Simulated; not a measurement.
# HC2: a trial structure relaxed, part 3 of 3

Where does this trial cell of HC2 go when cell and atoms are let free?

DFT PBE+D3(BJ), scalar-relativistic, plane waves, PAW. Earlier steps stand in the parts before.

## Step 5: Spin check on a coarse mesh

Input file input.yaml:

```yaml
crystal:
  lattice:
    - [2.9632977513, 0.0, 0.0]
    - [-1.4816488757, 2.5662911316, 0.0]
    - [0.0, 0.0, 3.99290184]
  atoms:
    - { symbol: H, position: [0.0, 0.0, 0.0] }
    - { symbol: C, position: [0.0, 0.0, 0.6589799362], spin: 1.0 }
    - { symbol: C, position: [0.0, 0.0, 0.3410200638], spin: 1.0 }
basis:
  ecutwfc: 420
kpoints:
  mp_grid: { grid: [6, 6, 4] }
hamiltonian:
  xc: pbe
  dispersion: d3bj
scf:
  occupations: { method: gaussian, width: 0.1 }
  lower_state_search: "off"
output:
  forces: true
  stress: true
  eigenvalues: true
  populations: true
magnetization:
  spin_polarized: true
```

Command:

```
> dft run input.yaml --threads 1 --pin off --max-ram 2560MiB --backend cpu --events-out ev --progress --plain --runs-dir out
```

The program printed (excerpt; [...] marks lines left out):

```text
[...]
SCF converged after 18 iterations
Magnetization: 0.3519 μB (4.6760 up, 4.3240 down)
Absolute magnetization: 0.3627 μB (∫|ρ↑−ρ↓|, with the PAW one-centre terms)
Spin contamination: 0.0003 ħ² per cell (⟨S²⟩ above its minimum at these occupations)
Per-site moments (μB) at R_I (Å): [(0.0017004050578796324, 0.5616846015923742), (0.06567150944912449, 0.5237028058152515), (0.0656715094491245, 0.5237028058152515)]
[...]
        0.000000       0.000000       0.006230
  P = ⅓ Tr σ = -0.0100 GPa (-0.100 kbar)
--- Band table (eV; the first three rows and the last of 42) ---
  k-point 0 ↑: bands = ["-12.9823", "-5.9237", "-3.0890", "1.7038", "1.7038", "9.2839", "9.2839", "10.2108", "13.6299", "18.4513"]
[...]
--- Löwdin populations: 3 sites ---
  site symbol       q [e]    m [muB]
     0      H      0.7890    -0.0104
     1      C      4.0610     0.1783
     2      C      4.0610     0.1783
  spilling = 0.009896 (of n_electrons = 9.000000)
```

It took 5 s on 1 thread of Intel Xeon at 2.50GHz (Skylake/Cascade Lake), shared host; peak memory 0.28 GiB.

Per atom:

```tsv
atom	moment in the atom's sphere (μB)	Löwdin electrons
H1	0.00	0.79
C2	0.07	4.06
C3	0.07	4.06
```

The same cell is solved with trial moments on C. The largest site moment that stays is 0.07 μB and the cell's total 0.35 μB. The workflow keeps spin only above 0.25 μB on a site, so the next run goes without spin, although a moment survived, so a magnetic state may lie a little lower.

## Step 6: Relaxation on the finer mesh

The end of the coarse run is made exact in the group found at a tolerance of 0.06 Å and reduced to its primitive cell.

Input file input.yaml:

```yaml
crystal:
  lattice:
    - [2.9632977513, 0.0, 0.0]
    - [-1.4816488757, 2.5662911316, 0.0]
    - [0.0, 0.0, 3.99290184]
  atoms:
    - { symbol: H, position: [0.0, 0.0, 0.0] }
    - { symbol: C, position: [0.0, 0.0, 0.6589799362] }
    - { symbol: C, position: [0.0, 0.0, 0.3410200638] }
basis:
  ecutwfc: 420
kpoints:
  mp_grid: { grid: [18, 18, 12] }
hamiltonian:
  xc: pbe
  dispersion: d3bj
scf:
  occupations: { method: gaussian, width: 0.1 }
output:
  forces: true
  stress: true
  eigenvalues: true
relax:
  adjacent_minimum: "off"
  f_tol: 0.01
  max_steps: 80
  cell: { stress_tol: 0.05 }
```

Command:

```
> dft run input.yaml --threads 1 --pin off --max-ram 2560MiB --backend cpu --events-out ev --progress --plain --runs-dir out
```

The program printed:

```text
Warning: RAYON_NUM_THREADS=1 ignored (pool sized by the plan → 1); use --threads N
Engine: dft, x86_64-unknown-linux-gnu
Pseudopotentials: kind: paw
Pseudopotential: H, paw, valence charge 1, recommended cutoff 420 eV (normal), H.paw
Pseudopotential: C, paw, valence charge 4, recommended cutoff 420 eV (normal), C.paw
Functional definition: PBE
  parameter kappa = 0.804
  parameter beta = 0.06672455060314922
  exchange = pbe_x(kappa = kappa, mu = beta*pi^2/3)
  correlation = pbe_c(beta = beta)
Crystal: 3 atoms, lattice volume = 30.365 Å³
Basis set: ecut = 420 eV, 577 PW (Γ), exchange–correlation on 40×40×54 points (8 copies of the dense FFT grid, shifted against one another)
Bands: 9, of which v1, the nominal top of the filled ones, is band 5 counted from 1 (4 counted from 0)
Symmetry: 24 space group operations
Space group: P6/mmm (ITA 191), of the structure as read, at distance tolerance 3.1e-5 Å
k-points: 259 of 3888
Non-local potential: H, projectors of the file, l = 0: 2, l = 1: 1
Non-local potential: C, projectors of the file, l = 0: 2, l = 1: 2, l = 2: 1
PAW form: soft (Blöchl's): semilocal exchange-correlation on the pseudo side does not see the compensation charge
PAW one-centre angular grid: H, 110 points (default); XC on 64 Gauss nodes
PAW one-centre angular grid: C, 110 points (default); XC on 64 Gauss nodes
Initial density: superposition of atomic densities (neutral atoms: chi_scale 0, normalization atom), corrected by the library's trained network
Initial wavefunctions: pseudopotential atomic-orbital guess
Functional: x = pbe(κ = 0.804, μ = 0.2195149727645171), c = pbe(β = 0.06672455060314922)
SCF iter   1: F=—  HF=-512.343251 eV  |F-HF|=—  |Δ(HF+E_count)|=         —  Δρ=2.12e-2  dr2=1.24e-1  ethr=1.77e-3  ⟨swp⟩=4.4  Hψ=14287  notcnv=0
preconditioner: auto → LDOS  [metal: Δε(μ)=0.003 eV  Ē_g=13.057 eV  σ=0.100 eV  W_gap=0.02  n_scr=2 (ndim 8)  ℏωp=20.2 eV  f_vac=0.011  D(μ)=2.42/eV (n_scr^D=22)  β→1.0]
SCF iter   2: F=—  HF=-512.330614 eV  |F-HF|=—  |Δ(HF+E_count)|=   1.26e-2  Δρ=1.96e-2  dr2=7.61e-2  ethr=1.38e-3  ⟨swp⟩=2.8  Hψ=6173  notcnv=0  defer=40
preconditioner: auto → none  [metal: Δε(μ)=0.009 eV  Ē_g=13.109 eV  σ=0.100 eV  W_gap=0.05  n_scr=2 (ndim 8)  ℏωp=20.2 eV  f_vac=0.004  D(μ)=2.27/eV (n_scr^D=22)  β→0.5]
SCF iter   3: F=—  HF=-512.315696 eV  |F-HF|=—  |Δ(HF+E_count)|=   1.49e-2  Δρ=1.80e-3  dr2=5.52e-4  ethr=8.45e-4  ⟨swp⟩=2.9  Hψ=4043  notcnv=0  defer=40
SCF iter   4: F=—  HF=-512.316127 eV  |F-HF|=—  |Δ(HF+E_count)|=   4.31e-4  Δρ=3.46e-4  dr2=1.67e-5  ethr=6.14e-6  ⟨swp⟩=2.4  Hψ=3593  notcnv=0  defer=40
SCF iter   5: F=—  HF=-512.316127 eV  |F-HF|=—  |Δ(HF+E_count)|=   5.98e-7  Δρ=4.93e-5  dr2=3.05e-7  ethr=1.86e-7  ⟨swp⟩=2.3  Hψ=3499  notcnv=0  defer=40
SCF iter   6: F=-512.316128 eV  HF=-512.316128 eV  |F-HF|=1.03e-8  |Δ(HF+E_count)|=   2.73e-7  Δρ=1.00e-5  dr2=1.75e-8  ethr=1.11e-9  ⟨swp⟩=6.1  Hψ=11705  notcnv=0
SCF 1 converged in 6 iterations: F = -512.316128 eV  dr2 = 1.75e-8
relax step   1: F+E_penalty+E_count = -512.31612770 eV  Δ(F+E_penalty+E_count) = +0.000e0 eV  max|allowed force component| = 7.905e-3 eV/Å  Δτ_max = 0.0000 Å  P = +0.263 GPa  Ω = 30.365 Å³  (6 SCF iters, dr2 threshold 1.00e-7 eV, accepted)
Crystal: 3 atoms, lattice volume = 29.722 Å³
Initial density: handed on by an earlier stage of this run
Initial wavefunctions: those handed on with the density
iter 1 solved again at ethr=4.92e-5 eV; its pass at ethr=3.10e-3 eV (dr2=4.43e-3 eV) is discarded
SCF iter   1: F=—  HF=-512.322529 eV  |F-HF|=—  |Δ(HF+E_count)|=         —  Δρ=4.78e-3  dr2=4.68e-3  ethr=4.92e-5  ⟨swp⟩=1.1  Hψ=19359  notcnv=0
preconditioner: auto → none  [metal: Δε(μ)=0.003 eV  Ē_g=13.138 eV  σ=0.100 eV  W_gap=0.02  n_scr=2 (ndim 8)  ℏωp=20.4 eV  f_vac=0.001  D(μ)=2.55/eV (n_scr^D=22)]
SCF iter   2: F=—  HF=-512.321483 eV  |F-HF|=—  |Δ(HF+E_count)|=   1.05e-3  Δρ=9.69e-4  dr2=3.18e-4  ethr=4.92e-5  ⟨swp⟩=2.4  Hψ=3273  notcnv=0
SCF iter   3: F=—  HF=-512.321437 eV  |F-HF|=—  |Δ(HF+E_count)|=   4.64e-5  Δρ=4.88e-4  dr2=4.02e-5  ethr=3.54e-6  ⟨swp⟩=2.1  Hψ=3336  notcnv=0
SCF iter   4: F=—  HF=-512.321423 eV  |F-HF|=—  |Δ(HF+E_count)|=   1.39e-5  Δρ=2.00e-4  dr2=7.25e-6  ethr=4.46e-7  ⟨swp⟩=2.0  Hψ=3065  notcnv=0
iter 5 did not close the SCF: its close was put off for the readings that it lacked (scf_convergence_deferred on its scf_iter line)
SCF iter   5: F=-512.321425 eV  HF=-512.321425 eV  |F-HF|=7.45e-8  |Δ(HF+E_count)|=   2.41e-6  Δρ=3.73e-5  dr2=2.46e-7  ethr=8.06e-8  ⟨swp⟩=2.7  Hψ=3670  notcnv=0
SCF iter   6: F=-512.321425 eV  HF=-512.321425 eV  |F-HF|=3.79e-10  |Δ(HF+E_count)|=   1.18e-7  Δρ=3.53e-6  dr2=2.76e-9  ethr=2.74e-9  ⟨swp⟩=3.0  Hψ=9193  notcnv=0
the search or the solves at the SCF's close seem to have found levels that the self-consistency loop had missed (the run counts 1). By its estimate they hold under 1e-12 electrons; where the run keeps them, the occupations were computed again with them
SCF 2 converged in 6 iterations: F = -512.321425 eV  dr2 = 2.76e-9
relax step   2: F+E_penalty+E_count = -512.32142543 eV  Δ(F+E_penalty+E_count) = -5.298e-3 eV  max|allowed force component| = 6.985e-2 eV/Å  Δτ_max = 0.0014 Å  P = +0.560 GPa  Ω = 29.722 Å³  energy of the carried Pulay correction = +1.688e-3 eV  (6 SCF iters, dr2 threshold 3.00e-7 eV, accepted)
Crystal: 3 atoms, lattice volume = 28.960 Å³
Basis set: ecut = 420 eV, 565 PW (Γ), exchange–correlation on 40×40×54 points (8 copies of the dense FFT grid, shifted against one another)
iter 1 solved again at ethr=3.31e-4 eV; its pass at ethr=3.10e-3 eV (dr2=2.98e-2 eV) is discarded
SCF iter   1: F=—  HF=-512.321825 eV  |F-HF|=—  |Δ(HF+E_count)|=         —  Δρ=1.07e-2  dr2=3.01e-2  ethr=3.31e-4  ⟨swp⟩=1.0  Hψ=20264  notcnv=0
preconditioner: auto → none  [metal: Δε(μ)=0.007 eV  Ē_g=12.976 eV  σ=0.100 eV  W_gap=0.04  n_scr=2 (ndim 8)  ℏωp=20.7 eV  f_vac=0.000  D(μ)=1.97/eV (n_scr^D=22)]
SCF iter   2: F=—  HF=-512.313729 eV  |F-HF|=—  |Δ(HF+E_count)|=   8.10e-3  Δρ=1.61e-3  dr2=3.95e-4  ethr=3.31e-4  ⟨swp⟩=2.3  Hψ=3848  notcnv=0
SCF iter   3: F=—  HF=-512.313794 eV  |F-HF|=—  |Δ(HF+E_count)|=   6.49e-5  Δρ=8.94e-4  dr2=7.61e-5  ethr=4.39e-6  ⟨swp⟩=2.1  Hψ=3151  notcnv=0
SCF iter   4: F=—  HF=-512.313844 eV  |F-HF|=—  |Δ(HF+E_count)|=   5.05e-5  Δρ=2.09e-4  dr2=4.41e-6  ethr=8.46e-7  ⟨swp⟩=2.1  Hψ=3334  notcnv=0
iter 5 did not close the SCF: its close was put off for the readings that it lacked (scf_convergence_deferred on its scf_iter line)
SCF iter   5: F=-512.313850 eV  HF=-512.313849 eV  |F-HF|=1.08e-7  |Δ(HF+E_count)|=   4.96e-6  Δρ=2.75e-5  dr2=8.22e-8  ethr=4.90e-8  ⟨swp⟩=2.5  Hψ=3581  notcnv=0
SCF iter   6: F=-512.313850 eV  HF=-512.313850 eV  |F-HF|=1.30e-10  |Δ(HF+E_count)|=   1.25e-7  Δρ=2.54e-6  dr2=1.10e-9  ethr=9.14e-10  ⟨swp⟩=2.8  Hψ=8906  notcnv=0
the search or the solves at the SCF's close seem to have found levels that the self-consistency loop had missed (the run counts 3). By its estimate they hold under 1e-12 electrons; where the run keeps them, the occupations were computed again with them
SCF 3 converged in 6 iterations: F = -512.313850 eV  dr2 = 1.10e-9
relax step   3: F+E_penalty+E_count = -512.31384955 eV  Δ(F+E_penalty+E_count) = +7.576e-3 eV  max|allowed force component| = 1.146e0 eV/Å  Δτ_max = 0.0033 Å  P = -2.653 GPa  Ω = 28.960 Å³  energy of the carried Pulay correction = +3.910e-3 eV  (6 SCF iters, dr2 threshold 3.00e-7 eV, rejected (line search))
[... 12 lines left out ...]
relax step   4: F+E_penalty+E_count = -512.32422806 eV  Δ(F+E_penalty+E_count) = -2.803e-3 eV  max|allowed force component| = 1.071e-1 eV/Å  Δτ_max = 0.0033 Å  P = -0.151 GPa  Ω = 29.384 Å³  energy of the carried Pulay correction = +2.698e-3 eV  (7 SCF iters, accepted)
[... 12 lines left out ...]
relax step   5: F+E_penalty+E_count = -512.32476924 eV  Δ(F+E_penalty+E_count) = -5.412e-4 eV  max|allowed force component| = 1.747e-2 eV/Å  Δτ_max = 0.0014 Å  P = -0.050 GPa  Ω = 29.248 Å³  energy of the carried Pulay correction = +3.030e-3 eV  (6 SCF iters, dr2 threshold 3.00e-7 eV, accepted)
[... 13 lines left out ...]
relax step   6: F+E_penalty+E_count = -512.32478564 eV  Δ(F+E_penalty+E_count) = -1.639e-5 eV  max|allowed force component| = 1.063e-3 eV/Å  Δτ_max = 0.0001 Å  P = +0.000 GPa  Ω = 29.242 Å³  energy of the carried Pulay correction = +3.044e-3 eV  (6 SCF iters, dr2 threshold 3.98e-8 eV, accepted)
[... 11 lines left out ...]
relax step   7: F+E_penalty+E_count = -512.32236480 eV  Δ(F+E_penalty+E_count) = +2.421e-3 eV  max|allowed force component| = 1.516e-3 eV/Å  Δτ_max = 0.0000 Å  P = -0.103 GPa  Ω = 29.242 Å³  stress off target by 1.56e-1 GPa  SCF on the basis re-selected at this cell (its energy is not comparable with the rows above)  (6 SCF iters)
[... 13 lines left out ...]
relax step   8: F+E_penalty+E_count = -512.32285626 eV  Δ(F+E_penalty+E_count) = -4.915e-4 eV  max|allowed force component| = 3.899e-3 eV/Å  Δτ_max = 0.0000 Å  P = -0.010 GPa  Ω = 29.089 Å³  energy of the carried Pulay correction = +4.037e-4 eV  (6 SCF iters, dr2 threshold 6.05e-8 eV, accepted)
iter 1 solved again at ethr=1.66e-7 eV; its pass at ethr=3.10e-3 eV (dr2=1.49e-5 eV) is discarded
SCF iter   1: F=—  HF=-512.322500 eV  |F-HF|=—  |Δ(HF+E_count)|=         —  Δρ=2.49e-5  dr2=2.58e-8  ethr=1.66e-7  ⟨swp⟩=3.3  Hψ=20692  notcnv=0
preconditioner: auto → none  [metal: Δε(μ)=0.011 eV  Ē_g=13.132 eV  σ=0.100 eV  W_gap=0.06  n_scr=2 (ndim 8)  ℏωp=20.7 eV  f_vac=0.002  D(μ)=2.35/eV (n_scr^D=22)]
SCF iter   2: F=—  HF=-512.322479 eV  |F-HF|=—  |Δ(HF+E_count)|=   2.06e-5  Δρ=1.25e-5  dr2=5.76e-9  ethr=2.87e-10  ⟨swp⟩=2.4  Hψ=3656  notcnv=0
SCF iter   3: F=—  HF=-512.322479 eV  |F-HF|=—  |Δ(HF+E_count)|=   3.36e-8  Δρ=2.25e-6  dr2=1.03e-9  ethr=6.40e-11  ⟨swp⟩=2.0  Hψ=3483  notcnv=0
SCF iter   4: F=—  HF=-512.322479 eV  |F-HF|=—  |Δ(HF+E_count)|=  6.82e-12  Δρ=6.23e-7  dr2=3.04e-11  ethr=1.14e-11  ⟨swp⟩=2.0  Hψ=2974  notcnv=0
iter 5 did not close the SCF: its close was put off for the readings that it lacked (scf_convergence_deferred on its scf_iter line)
SCF iter   5: F=-512.322479 eV  HF=-512.322479 eV  |F-HF|=4.55e-13  |Δ(HF+E_count)|=  7.91e-11  Δρ=1.04e-7  dr2=1.74e-12  ethr=1.00e-12  ⟨swp⟩=2.3  Hψ=3574  notcnv=0
SCF iter   6: F=-512.322479 eV  HF=-512.322479 eV  |F-HF|=1.14e-13  |Δ(HF+E_count)|=  1.14e-13  Δρ=2.12e-8  dr2=4.64e-14  ethr=1.00e-12  ⟨swp⟩=4.0  Hψ=8481  notcnv=0
SCF 9 converged in 6 iterations: F = -512.322479 eV  dr2 = 4.64e-14
relax step   9: F+E_penalty+E_count = -512.32247937 eV  Δ(F+E_penalty+E_count) = +3.769e-4 eV  max|allowed force component| = 3.670e-3 eV/Å  Δτ_max = 0.0000 Å  P = -0.020 GPa  Ω = 29.089 Å³  stress off target by 3.51e-2 GPa  SCF on the basis re-selected at this cell (its energy is not comparable with the rows above)  (6 SCF iters)
basis re-selected at this cell: Δ(F+E_penalty+E_count) = +3.769e-4 eV, ΔP = -0.010 GPa vs the last step (what re-selecting the basis moved, of the pressure what is left beyond the Pulay correction that the steps carried, after the strain that the cell walked since its last selection, with what the two solves' SCF thresholds leave and, on support functions, any second-order correction that the steps lacked; it is no measure of the basis error at this ecutwfc). This SCF's stress stands 3.51e-2 GPa from its target on what of the cell is left free (relax.cell.stress_tol is 5.00e-2 GPa) and its largest allowed force component is 3.67e-3 eV/Å (relax.f_tol is 1.00e-2 eV/Å): within both
SCF converged after 6 iterations
Free energy (F): -512.322479 eV
Harris-Foulkes:  -512.322479 eV  (|F-HF|=1.14e-13)
Internal energy: -512.310740 eV  (E = F + TS)
E sigma→0 (E₀):  -512.316610 eV
Entropy (-TS):   -0.011739 eV (-3.913 meV/atom)
Fermi energy:    1.736892 eV
--- Per-component energies (eV) ---
  E_band       = -34.996151
  E_kinetic    = 180.138383
  E_local      = -284.186459  (includes V_loc(G=0)·N_el)
  E_nonlocal   = 58.419850
  E_hartree    = 73.630182
  E_xc         = -100.614263
  E_vxc        = -124.499157  (∫ρ·V_xc dr)
  E_paw        = -197.574182  (= ΣΔE_a)
  E_vpaw       = -12.128231  (= ΣTr[D̂ρ^β])
  E_aug_tail   = -0.000902  (compensation charges beyond the density's cutoff)
  E_ewald      = -241.773322
  E_disp       = -0.350028  (pairwise vdW)
  E_smearing   = -0.011739  (= −TS)
  E_closure    = 0.000000  (closes the sum)
  Σ components = -512.322479   (vs F -512.322479, Δ=0.00e0)
--- Forces (eV/Å), atoms counted from 1 ---
  atom   1  H     -0.00000000     0.00000000     0.00000000
  atom   2  C      0.00000000     0.00000000    -0.00366962
  atom   3  C      0.00000000     0.00000000     0.00366962
  max |Σ_I F_I| component: 5.85e-31 eV/Å
--- Stress (GPa, compression-positive) ---
       -0.035069       0.000000       0.000000
        0.000000      -0.035069       0.000000
        0.000000       0.000000       0.009268
  P = ⅓ Tr σ = -0.0203 GPa (-0.203 kbar)
--- Band table (eV; the first three rows and the last of 259) ---
  k-point 0: bands = ["-12.6878", "-5.4127", "-2.8124", "2.4943", "2.4943", "9.9750", "9.9750", "10.7845", "14.3375"]
  k-point 1: bands = ["-12.6650", "-5.6706", "-2.4956", "2.5068", "2.5068", "9.9229", "9.9229", "10.7239", "14.2775"]
  k-point 2: bands = ["-12.6007", "-6.2092", "-1.7874", "2.5414", "2.5414", "9.7839", "9.7839", "10.5263", "14.1389"]
  k-point 258: bands = ["-10.6839", "-5.6792", "-0.7822", "-0.7822", "1.9248", "4.8439", "4.8439", "11.2960", "17.2966"]
--- Relaxed structure (7 steps of the walk, 6 accepted, 2 SCFs on fresh bases) ---
  F+E_penalty+E_count = -512.32247937 eV   max|allowed force component| = 3.670e-3 eV/Å   (the final SCF, on the basis selected at the relaxed cell)
  cell:  # Å, volume = 29.0895 Å³
    - [2.8860849637978125, 2.8115362092761294e-11, 0.0]
    - [-1.4430424819232548, 2.49942289611514, 0.0]
    - [0.0, 0.0, 4.03262050459709]
  atoms:
    - { symbol: H, position: [-5.147691926942269e-37, 1.0586086753540685e-37, 0.0] }
    - { symbol: C, position: [-1.2414430123907295e-36, -1.6225213734688094e-36, 0.6581572913701322] }
    - { symbol: C, position: [1.7562122050849564e-36, 1.5166605059334024e-36, 0.3418427086298677] }
```

Run time: 94 s. Hardware: 1 thread of Intel Xeon at 2.50GHz (Skylake/Cascade Lake), shared host; peak memory 0.39 GiB.

Step by step:

| step | energy from step 1 (eV/cell) | largest force component (eV/Å) | pressure (GPa) | volume (Å³) |
| --- | --- | --- | --- | --- |
| 1 | 0.0000 | 0.0079 | 0.26 | 30.36 |
| 2 | -0.0053 | 0.0699 | 0.56 | 29.72 |
| 3 | 0.0023 | 1.1464 | -2.65 | 28.96 |
| 4 | -0.0081 | 0.1071 | -0.15 | 29.38 |
| 5 | -0.0086 | 0.0175 | -0.05 | 29.25 |
| 6 | -0.0087 | 0.0011 | 0.00 | 29.24 |
| 7 | -0.0062 | 0.0015 | -0.10 | 29.24 |
| 8 | -0.0067 | 0.0039 | -0.01 | 29.09 |
| 9 | -0.0064 | 0.0037 | -0.02 | 29.09 |

Step 1 is the start. Steps 7, 9 each repeat the geometry before them on a plane-wave basis chosen anew, so the energy can jump there without any move. Step 3 was tried and not accepted.

|  | before | after | change |
| --- | --- | --- | --- |
| a (Å) | 2.963 | 2.886 | -2.6 % |
| b (Å) | 2.963 | 2.886 | -2.6 % |
| c (Å) | 3.993 | 4.033 | +1.0 % |
| volume (Å³/atom) | 10.12 | 9.70 | -4.2 % |
| shortest distance (Å) | 1.270 | 1.276 | +0.5 % |
| space group (0.01 Å) | P6/mmm | P6/mmm | same |

The run keeps the 24 symmetry operations of the start, so it could not have lowered the symmetry.

## Step 7: Summary of results

What follows sums up all 3 parts. Changes of volume or cell count from the first structure of part 1.

```
                                                              quantity                                                                       value
                                symmetry at the end (tolerance 0.05 Å)                                                space group P6/mmm (No. 191)
                                                     conventional cell  a = 2.886 Å, b = 2.886 Å, c = 4.033 Å, α = 90.00°, β = 90.00°, γ = 120.00°
                                                                volume                                                                9.70 Å³/atom
energy over the elements (uncorrected; H, N, O, F and Cl as molecules)                                                               +1.91 eV/atom
                                                       gap on the mesh                                                                none (metal)
```

In words: The space group P6/mmm (No. 191) is kept, and the volume per atom shrinks by 13.3 % from the first guess. With a positive formation energy it can't be a ground state. No finished test with a distortion of lower symmetry is shown, so the end may be a saddle point. Other magnetic orders were not searched.
